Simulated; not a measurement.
# BaNb: from a guess to a relaxed structure

Where does this trial cell of BaNb go when cell and atoms are let free?

Method: DFT PBE, scalar-relativistic, plane waves, PAW.

1 further run of the same task is left out (it didn't finish).

## (1) Starting point

Symmetry: Fm-3m, No. 225, cubic system. The conventional cell has a = 5.586 Å, b = 5.586 Å, c = 5.586 Å, α = 90.00°, β = 90.00°, γ = 90.00°. Around Ba (site symmetry m-3m) lie 6 Nb at 2.79 Å. Around Nb (site symmetry m-3m) lie 6 Ba at 2.79 Å.

As a file:

```
Ba Nb
1.0
     0.00000    2.79277    2.79277
     2.79277    0.00000    2.79277
     2.79277    2.79277    0.00000
Ba Nb
1 1
Direct
  0.50000 0.50000 0.50000
  0.00000 0.00000 0.00000
```

A structure generator made this guess: species swapped into a database cell of DyN (Fm-3m, No. 225), with Nb on the Dy sites and Ba on the N sites. Its size is a rough estimate.

## (2) The guess as it stands, on a coarse mesh

Input file input.yaml:

```yaml
crystal:
  lattice:
    - [0.0, 2.79277349, 2.79277349]
    - [2.79277349, 0.0, 2.79277349]
    - [2.79277349, 2.79277349, 0.0]
  atoms:
    - { symbol: Ba, position: [0.5, 0.5, 0.5] }
    - { symbol: Nb, position: [0.0, 0.0, 0.0] }
basis:
  ecutwfc: 420
kpoints:
  mp_grid: { grid: [6, 6, 6] }
hamiltonian:
  xc: pbe
scf:
  occupations: { method: gaussian, width: 0.1 }
  lower_state_search: "off"
output:
  forces: true
  stress: true
  eigenvalues: true
```

On the command line:

```console
$ dft run input.yaml --threads 1 --pin off --max-ram 2560MiB --backend cpu --events-out ev --progress --plain --runs-dir out
```

Log, cut to the lines that bear on the results:

```text
Warning: RAYON_NUM_THREADS=1 ignored (pool sized by the plan → 1); use --threads N
[...]
Pseudopotentials: kind: paw
Pseudopotential: Ba, paw, valence charge 10, recommended cutoff 420 eV (normal), Ba.paw
Pseudopotential: Nb, paw, valence charge 13, recommended cutoff 420 eV (normal), Nb.paw
Functional definition: PBE
[...]
Crystal: 2 atoms, lattice volume = 43.565 Å³
Basis set: ecut = 420 eV, 869 PW (Γ), exchange–correlation on 54×54×54 points (8 copies of the dense FFT grid, shifted against one another)
Bands: 16, of which v1, the nominal top of the filled ones, is band 12 counted from 1 (11 counted from 0)
Symmetry: 48 space group operations
Space group: Fm-3m (ITA 225), of the structure as read, at distance tolerance 3.5e-5 Å
[...]
SCF converged after 6 iterations
Free energy (F): -10496.456077 eV
[...]
E sigma→0 (E₀):  -10496.449662 eV
Entropy (-TS):   -0.012830 eV (-6.415 meV/atom)
Fermi energy:    16.610998 eV
[...]
--- Forces (eV/Å), atoms counted from 1 ---
  atom   1  Ba     0.00000000    -0.00000000    -0.00000000
  atom   2  Nb    -0.00000000    -0.00000000    -0.00000000
[...]
--- Stress (GPa, compression-positive) ---
       22.564183      -0.000000       0.000000
       -0.000000      22.564183      -0.000000
        0.000000      -0.000000      22.564183
  P = ⅓ Tr σ = 22.5642 GPa (225.642 kbar)
--- Band table (eV; the first three rows and the last of 16) ---
  k-point 0: bands = ["-38.0504", "-14.2706", "-14.2706", "-14.2706", "-10.6007", "4.6478", "4.6478", "4.6478", "13.9776", "14.3551", "14.3551", "14.3551", "14.4731", "14.4731", "21.0030", "24.1220"]
[...]
```

Wall time 0.56 s (1 thread of Intel Xeon 6975P-C (Granite Rapids), shared host); peak memory 0.4 GiB.

Read-out: pressure 22.6 GPa, largest force 0.00 eV/Å, gap on this mesh none (metal). A cheap, loose relaxation comes first.

(Part 1 of 4 ends here.)
